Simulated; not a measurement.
**Zr2SF: a trial structure relaxed**

The task: take a trial cell of Zr2SF to zero force and stress.

Computed with an electronic-structure code (DFT PBE, scalar-relativistic, plane waves, PAW, unless a step's input says otherwise).

**1. The system as given**

The structure is tetragonal, space group P4/mmm (No. 123). The conventional cell has a = 4.308 Å, b = 4.308 Å, c = 3.046 Å, α = 90.00°, β = 90.00°, γ = 90.00°. Zr (site symmetry mmm) is surrounded by 4 S at 2.64 Å and 4 F at 2.64 Å. S (site symmetry 4/mmm) is surrounded by 8 Zr at 2.64 Å. Around F (site symmetry 4/mmm) lie 8 Zr at 2.64 Å.

Structure file:

```cif
data_structure
_symmetry_space_group_name_H-M 'P 1'
_symmetry_Int_Tables_number 1
_cell_length_a 4.3079
_cell_length_b 4.3079
_cell_length_c 3.0461
_cell_angle_alpha 90.000
_cell_angle_beta 90.000
_cell_angle_gamma 90.000
_cell_volume 56.53
loop_
_atom_site_label
_atom_site_type_symbol
_atom_site_fract_x
_atom_site_fract_y
_atom_site_fract_z
_atom_site_occupancy
Zr1 Zr 0.00000 0.50000 0.00000 1
Zr2 Zr 0.50000 0.00000 0.00000 1
S1 S 0.50000 0.50000 0.50000 1
F1 F 0.00000 0.00000 0.50000 1
```

A structure generator made this guess: ordered mixture on the anion sites of caesium chloride (P4/mmm, No. 123). Lengths come from tabulated atomic sizes and are only a guess.

**2. The guess as it stands, on a coarse mesh**

Contents of input.yaml:

```yaml
crystal:
  lattice:
    - [4.3078797, 0.0, 0.0]
    - [0.0, 4.3078797, 0.0]
    - [0.0, 0.0, 3.04613095]
  atoms:
    - { symbol: Zr, position: [0.0, 0.5, 0.0] }
    - { symbol: Zr, position: [0.5, 0.0, 0.0] }
    - { symbol: S, position: [0.5, 0.5, 0.5] }
    - { symbol: F, position: [0.0, 0.0, 0.5] }
basis:
  ecutwfc: 420
kpoints:
  mp_grid: { grid: [4, 4, 6] }
hamiltonian:
  xc: pbe
scf:
  occupations: { method: gaussian, width: 0.1 }
  lower_state_search: "off"
output:
  forces: true
  stress: true
  eigenvalues: true
```

Started as:

```sh
$ dft run input.yaml --threads 1 --pin off --max-ram 2048MiB --backend cpu --events-out ev --progress --plain --runs-dir out
```

Log, cut to the lines that bear on the results:

```text
[...]
SCF converged after 6 iterations
Free energy (F): -10080.099594 eV
[...]
E sigma→0 (E₀):  -10080.091423 eV
Entropy (-TS):   -0.016342 eV (-4.085 meV/atom)
Fermi energy:    16.967851 eV
[...]
--- Forces (eV/Å), atoms counted from 1 ---
  atom   1  Zr     0.00000000    -0.00000000     0.00000000
  atom   2  Zr     0.00000000     0.00000000     0.00000000
  atom   3  S      0.00000000     0.00000000     0.00000000
  atom   4  F     -0.00000000    -0.00000000     0.00000000
[...]
--- Stress (GPa, compression-positive) ---
       15.785861       0.000000       0.000000
        0.000000      15.785861       0.000000
        0.000000       0.000000      19.210280
  P = ⅓ Tr σ = 16.9273 GPa (169.273 kbar)
--- Band table (eV; the first three rows and the last of 24) ---
  k-point 0: bands = ["-32.4319", "-32.2457", "-10.9295", "-10.9295", "-10.1528", "-10.1528", "-10.1350", "-9.9539", "-9.3307", "0.8512", "8.9314", "8.9314", "9.6527", "12.3401", "12.3401", "13.7232", "13.8312", "14.4715", "14.7615", "15.0518", "17.6499", "17.6499", "20.0139"]
[...]
```

Wall time 2.1 s (1 thread of Arm Neoverse V1, shared host); peak memory 0.33 GiB.

The probe gives pressure 16.9 GPa, largest force 0.00 eV/Å, gap on this mesh none (metal). A guess like this is first relaxed loosely on the coarse mesh.

(Part 1 of 3 ends here.)
